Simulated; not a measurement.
# TaGeMo3: one candidate of a structure search, part 2 of 2

The task: take a trial cell of TaGeMo3 to zero force and stress.

DFT PBE, scalar-relativistic, plane waves, PAW. The steps go on from the part before.

## Step 4: Spin check on a coarse mesh

Contents of input.yaml:

```yaml
crystal:
  lattice:
    - [4.5600712674, 0.0, 0.0]
    - [0.0, 4.5600712674, 0.0]
    - [0.0, 0.0, 4.5600712674]
  atoms:
    - { symbol: Ta, position: [0.5, 0.5, 0.5] }
    - { symbol: Ge, position: [0.0, 0.0, 0.0] }
    - { symbol: Mo, position: [0.5, 0.0, 0.0], spin: 1.0 }
    - { symbol: Mo, position: [0.0, 0.5, 0.0], spin: 1.0 }
    - { symbol: Mo, position: [0.0, 0.0, 0.5], spin: 1.0 }
basis:
  ecutwfc: 420
kpoints:
  mp_grid: { grid: [4, 4, 4] }
hamiltonian:
  xc: pbe
scf:
  occupations: { method: gaussian, width: 0.1 }
  lower_state_search: "off"
output:
  forces: true
  stress: true
  eigenvalues: true
  populations: true
magnetization:
  spin_polarized: true
```

The run is started by

```sh
$ dft run input.yaml --threads 1 --pin off --max-ram 2560MiB --backend cpu --events-out ev --progress --plain --runs-dir out
```

Standard output, shortened:

```text
[...]
SCF converged after 18 iterations
Magnetization: -0.0000 μB (34.5000 up, 34.5000 down)
Absolute magnetization: 0.0000 μB (∫|ρ↑−ρ↓|, with the PAW one-centre terms)
Spin contamination: 0.0000 ħ² per cell (⟨S²⟩ above its minimum at these occupations)
Per-site moments (μB) at R_I (Å): [(-3.739142474608209e-6, 1.3300886427973955), (1.715985799005054e-7, 0.94051469890125), (-1.388421327880086e-6, 0.94051469890125), (-1.3884213278407337e-6, 0.94051469890125), (-1.388421327968138e-6, 0.94051469890125)]
Free energy (F): -29089.140125 eV
[...]
E sigma→0 (E₀):  -29089.118924 eV
Entropy (-TS):   -0.042403 eV (-8.481 meV/atom)
Fermi energy:    15.462583 eV
[...]
--- Forces (eV/Å), atoms counted from 1 ---
  atom   1  Ta     0.00000000     0.00000000     0.00000000
  atom   2  Ge    -0.00000000     0.00000000     0.00000000
  atom   3  Mo     0.00000000    -0.00000000     0.00000000
  atom   4  Mo     0.00000000     0.00000000    -0.00000000
  atom   5  Mo     0.00000000     0.00000000    -0.00000000
[...]
--- Stress (GPa, compression-positive) ---
        0.072212       0.000000       0.000000
        0.000000       0.072212       0.000000
        0.000000       0.000000       0.072212
  P = ⅓ Tr σ = 0.0722 GPa (0.722 kbar)
--- Band table (eV; the first three rows and the last of 20) ---
[...]
--- Löwdin populations: 5 sites ---
  site symbol       q [e]    m [muB]
     0     Ta     12.4708    -0.0000
     1     Ge     14.0964     0.0000
     2     Mo     13.9969    -0.0000
     3     Mo     13.9969    -0.0000
     4     Mo     13.9969    -0.0000
  spilling = 0.006408 (of n_electrons = 69.000000)
```

Run time: 8.2 s. Hardware: 1 thread of AMD EPYC 7R32 (Zen 2), shared host; peak memory 0.44 GiB.

By site:

```
atom  Löwdin electrons
 Ta1             12.47
 Ge2             14.10
 Mo3             14.00
 Mo4             14.00
 Mo5             14.00
```

The Löwdin counts miss 0.44 of the 69 electrons, which the atomic orbitals do not span, so they are no charges.

The same cell is solved with trial moments on Mo. The largest site moment that stays is 0.00 μB and the cell's total 0.00 μB. The workflow keeps spin only above 0.25 μB on a site, so the next run goes without spin.

## Step 5: Final relaxation

The end of the coarse run is made exact in the group found at a tolerance of 0.06 Å and reduced to its primitive cell.

Contents of input.yaml:

```yaml
crystal:
  lattice:
    - [4.5600712674, 0.0, 0.0]
    - [0.0, 4.5600712674, 0.0]
    - [0.0, 0.0, 4.5600712674]
  atoms:
    - { symbol: Ta, position: [0.5, 0.5, 0.5] }
    - { symbol: Ge, position: [0.0, 0.0, 0.0] }
    - { symbol: Mo, position: [0.5, 0.0, 0.0] }
    - { symbol: Mo, position: [0.0, 0.5, 0.0] }
    - { symbol: Mo, position: [0.0, 0.0, 0.5] }
basis:
  ecutwfc: 420
kpoints:
  mp_grid: { grid: [8, 8, 8] }
hamiltonian:
  xc: pbe
scf:
  occupations: { method: gaussian, width: 0.1 }
output:
  forces: true
  stress: true
  eigenvalues: true
relax:
  adjacent_minimum: "off"
  f_tol: 0.01
  max_steps: 80
  cell: { stress_tol: 0.05 }
```

The run is started by

```sh
$ dft run input.yaml --threads 1 --pin off --max-ram 2560MiB --backend cpu --events-out ev --progress --plain --runs-dir out
```

Standard output, shortened:

```text
Warning: RAYON_NUM_THREADS=1 ignored (pool sized by the plan → 1); use --threads N
[...]
Pseudopotentials: kind: paw
Pseudopotential: Ta, paw, valence charge 13, recommended cutoff 420 eV (normal), Ta.paw
Pseudopotential: Ge, paw, valence charge 14, recommended cutoff 420 eV (normal), Ge.paw
Pseudopotential: Mo, paw, valence charge 14, recommended cutoff 420 eV (normal), Mo.paw
Functional definition: PBE
[...]
Crystal: 5 atoms, lattice volume = 94.823 Å³
Basis set: ecut = 420 eV, 1863 PW (Γ), exchange–correlation on 64×64×64 points (8 copies of the dense FFT grid, shifted against one another)
Bands: 42, of which v1, the nominal top of the filled ones, is band 35 counted from 1 (34 counted from 0)
Symmetry: 48 space group operations
Space group: Pm-3m (ITA 221), of the structure as read, at distance tolerance 4.6e-5 Å
k-points: 35 of 512
[...]
  atom   3  Mo    -0.00000000    -0.00000000    -0.00000000
  atom   4  Mo     0.00000000    -0.00000000    -0.00000000
  atom   5  Mo     0.00000000     0.00000000     0.00000000
[...]
--- Stress (GPa, compression-positive) ---
        0.015360       0.000000      -0.000000
        0.000000       0.015360      -0.000000
       -0.000000       0.000000       0.015360
  P = ⅓ Tr σ = 0.0154 GPa (0.154 kbar)
--- Band table (eV; the first three rows and the last of 35) ---
[...]
--- Relaxed structure (1 steps of the walk, 1 accepted, 1 SCFs on fresh bases) ---
  F+E_penalty+E_count = -29089.15609659 eV   max|allowed force component| = 1.791e-29 eV/Å   (the final SCF, on the basis selected at the relaxed cell)
  cell:  # Å, volume = 94.8233 Å³
    - [4.5600712674, 0.0, 0.0]
    - [0.0, 4.5600712674, 0.0]
    - [0.0, 0.0, 4.5600712674]
  atoms:
    - { symbol: Ta, position: [0.5, 0.5, 0.5] }
    - { symbol: Ge, position: [0.0, 0.0, 0.0] }
    - { symbol: Mo, position: [0.5, 0.0, 0.0] }
    - { symbol: Mo, position: [0.0, 0.5, 0.0] }
    - { symbol: Mo, position: [0.0, 0.0, 0.5] }
```

Run time: 13 s. Hardware: 1 thread of AMD EPYC 7R32 (Zen 2), shared host; peak memory 0.47 GiB.

Relaxation path:

```csv
step,energy from step 1 (eV/cell),largest force component (eV/Å),pressure (GPa),volume (Å³)
1,0.0000,0.0000,0.02,94.82
2,0.0000,0.0000,0.02,94.82
```

Step 1 is the start. Step 2 repeats the geometry before it on a plane-wave basis chosen anew for that cell, so its energy need not be comparable with the rows above.

|  | before | after | change |
| --- | --- | --- | --- |
| a (Å) | 4.560 | 4.560 | 0.0 % |
| b (Å) | 4.560 | 4.560 | 0.0 % |
| c (Å) | 4.560 | 4.560 | 0.0 % |
| volume (Å³/atom) | 18.96 | 18.96 | 0.0 % |
| shortest distance (Å) | 2.280 | 2.280 | 0.0 % |
| space group (0.01 Å) | Pm-3m | Pm-3m | same |

Forces and stress were held to the start's 48 operations: a distortion of lower symmetry was not tested.

## Step 6: Outcome

The summary covers parts 1 to 2. Changes of volume or cell count from the first structure of part 1.

| quantity | value |
| --- | --- |
| symmetry at the end (tolerance 0.05 Å) | space group Pm-3m (No. 221) |
| conventional cell | a = 4.560 Å, b = 4.560 Å, c = 4.560 Å, α = 90.00°, β = 90.00°, γ = 90.00° |
| volume | 18.96 Å³/atom |
| energy over the elements | +1.23 eV/atom |
| gap on the mesh | none (metal) |

The space group Pm-3m (No. 221) is kept, and the volume per atom grows by 8.1 % from the first guess. The formation energy is positive, so the separate elements lie lower. No finished test with a distortion of lower symmetry is shown, so the end may be a saddle point. The runs treat Ta without spin-orbit coupling. Other magnetic orders were not searched.
